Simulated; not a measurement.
# Bi3B2: a trial structure relaxed

Where does this trial cell of Bi3B2 go when cell and atoms are let free?

Computed with an electronic-structure code (DFT PBE, scalar-relativistic, plane waves, PAW, unless a step's input says otherwise).

**1. The system as given**

Symmetry: Pm-3m, No. 221, cubic system. The conventional cell has a = 4.997 Å, b = 4.997 Å, c = 4.997 Å, α = 90.00°, β = 90.00°, γ = 90.00°. Around B (site symmetry m-3m) lie 12 Bi at 3.53 Å. B (site symmetry m-3m) has 6 Bi at 2.50 Å as nearest neighbours. Around Bi (site symmetry 4/mmm) lie 6 B at 2.50 to 3.53 Å and 8 Bi at 3.53 Å.

Coordinates:

```
B Bi
1.0
     4.99729    0.00000    0.00000
     0.00000    4.99729    0.00000
     0.00000    0.00000    4.99729
B Bi
2 3
Cartesian
  0.0000 0.0000 0.0000
  2.4986 2.4986 2.4986
  0.0000 2.4986 2.4986
  2.4986 0.0000 2.4986
  2.4986 2.4986 0.0000
```

Recipe of the guess: random cell by space group and Wyckoff sites (Pm-3m, No. 221). Its size is a rough estimate.

**2. Probe: one point on a coarse mesh**

File input.yaml:

```yaml
crystal:
  lattice:
    - [4.99728737, 0.0, 0.0]
    - [0.0, 4.99728737, 0.0]
    - [0.0, 0.0, 4.99728737]
  atoms:
    - { symbol: B, position: [0.0, 0.0, 0.0] }
    - { symbol: B, position: [0.5, 0.5, 0.5] }
    - { symbol: Bi, position: [0.0, 0.5, 0.5] }
    - { symbol: Bi, position: [0.5, 0.0, 0.5] }
    - { symbol: Bi, position: [0.5, 0.5, 0.0] }
basis:
  ecutwfc: 420
kpoints:
  mp_grid: { grid: [4, 4, 4] }
hamiltonian:
  xc: pbe
scf:
  occupations: { method: gaussian, width: 0.1 }
  lower_state_search: "off"
output:
  forces: true
  stress: true
  eigenvalues: true
```

Command:

```
dft run input.yaml --threads 1 --pin off --max-ram 2048MiB --backend cpu --events-out ev --progress --plain --runs-dir out
```

Output (excerpt; [...] marks lines left out):

```text
[...]
SCF converged after 7 iterations
Free energy (F): -37494.334228 eV
[...]
E sigma→0 (E₀):  -37494.326453 eV
Entropy (-TS):   -0.015549 eV (-3.110 meV/atom)
Fermi energy:    9.284445 eV
[...]
--- Forces (eV/Å), atoms counted from 1 ---
  atom   1  B     -0.00000000     0.00000000     0.00000000
  atom   2  B      0.00000000     0.00000000     0.00000000
  atom   3  Bi     0.00000000    -0.00000000     0.00000000
  atom   4  Bi     0.00000000    -0.00000000     0.00000000
  atom   5  Bi     0.00000000     0.00000000     0.00000000
[...]
--- Stress (GPa, compression-positive) ---
       -0.397694      -0.000000       0.000000
       -0.000000      -0.397694       0.000000
        0.000000       0.000000      -0.397694
  P = ⅓ Tr σ = -0.3977 GPa (-3.977 kbar)
--- Band table (eV; the first three rows and the last of 10) ---
[...]
```

Wall time 2.1 s (1 thread of Arm Neoverse V2, shared host); peak memory 0.35 GiB.

Read-out: pressure -0.4 GPa, largest force 0.00 eV/Å, gap on this mesh none (metal). A cheap, loose relaxation comes first.

**3. A loose first relaxation**

input.yaml, as its differences from that of step 2:

```diff
@@ -24 +24,6 @@
   eigenvalues: true
+relax:
+  adjacent_minimum: "off"
+  f_tol: 0.04
+  max_steps: 70
+  cell: { stress_tol: 0.4 }
```

Command:

```
dft run input.yaml --threads 1 --pin off --max-ram 2048MiB --backend cpu --events-out ev --progress --plain --runs-dir out
```

Output (excerpt; [...] marks lines left out):

```text
Warning: RAYON_NUM_THREADS=1 ignored (pool sized by the plan → 1); use --threads N
[...]
Pseudopotentials: kind: paw
Pseudopotential: B, paw, valence charge 3, recommended cutoff 420 eV (normal), B.paw
Pseudopotential: Bi, paw, valence charge 15, recommended cutoff 420 eV (normal), Bi.paw
Functional definition: PBE
[...]
Crystal: 5 atoms, lattice volume = 124.797 Å³
Basis set: ecut = 420 eV, 2469 PW (Γ), exchange–correlation on 72×72×72 points (8 copies of the dense FFT grid, shifted against one another)
Bands: 31, of which v1, the nominal top of the filled ones, is band 26 counted from 1 (25 counted from 0)
Symmetry: 48 space group operations
Space group: Pm-3m (ITA 221), of the structure as read, at distance tolerance 5.0e-5 Å
k-points: 10 of 64
[...]
SCF iter   1: F=—  HF=-37494.345083 eV  |F-HF|=—  |Δ(HF+E_count)|=         —  Δρ=3.82e-3  dr2=5.56e-2  ethr=1.77e-3  ⟨swp⟩=7.0  Hψ=1352  notcnv=0
[...]
  atom   3  Bi     0.00000000    -0.00000000    -0.00000000
  atom   4  Bi     0.00000000    -0.00000000    -0.00000000
  atom   5  Bi     0.00000000    -0.00000000     0.00000000
[...]
--- Stress (GPa, compression-positive) ---
       -0.397764      -0.000000       0.000000
       -0.000000      -0.397764       0.000000
        0.000000       0.000000      -0.397764
  P = ⅓ Tr σ = -0.3978 GPa (-3.978 kbar)
--- Band table (eV; the first three rows and the last of 10) ---
[...]
--- Relaxed structure (1 steps of the walk, 1 accepted, 1 SCFs on fresh bases) ---
  F+E_penalty+E_count = -37494.33422792 eV   max|allowed force component| = 1.091e-28 eV/Å   (the final SCF, on the basis selected at the relaxed cell)
  cell:  # Å, volume = 124.7967 Å³
    - [4.99728737, 0.0, 0.0]
    - [0.0, 4.99728737, 0.0]
    - [0.0, 0.0, 4.99728737]
  atoms:
    - { symbol: B, position: [0.0, 0.0, 0.0] }
    - { symbol: B, position: [0.5, 0.5, 0.5] }
    - { symbol: Bi, position: [0.0, 0.5, 0.5] }
    - { symbol: Bi, position: [0.5, 0.0, 0.5] }
    - { symbol: Bi, position: [0.5, 0.5, 0.0] }
```

Run time: 4.3 s. Hardware: 1 thread of Arm Neoverse V2, shared host; peak memory 0.36 GiB.

Relaxation path:

| step | E - E(step 1) (eV/cell) | largest force component (eV/Å) | pressure (GPa) | volume (Å³) |
| --- | --- | --- | --- | --- |
| 1 | 0.0000 | 0.0000 | -0.40 | 124.80 |
| 2 | 0.0000 | 0.0000 | -0.40 | 124.80 |

Step 1 is the start. Step 2 repeats the geometry before it on a plane-wave basis chosen anew for that cell, so its energy need not be comparable with the rows above.

|  | before | after | change |
| --- | --- | --- | --- |
| a (Å) | 4.997 | 4.997 | 0.0 % |
| b (Å) | 4.997 | 4.997 | 0.0 % |
| c (Å) | 4.997 | 4.997 | 0.0 % |
| volume (Å³/atom) | 24.96 | 24.96 | 0.0 % |
| shortest distance (Å) | 2.499 | 2.499 | 0.0 % |
| space group (0.01 Å) | Pm-3m | Pm-3m | same |

Forces and stress were held to the start's 48 operations: a distortion of lower symmetry was not tested.

(Continued in part 2 of 2.)
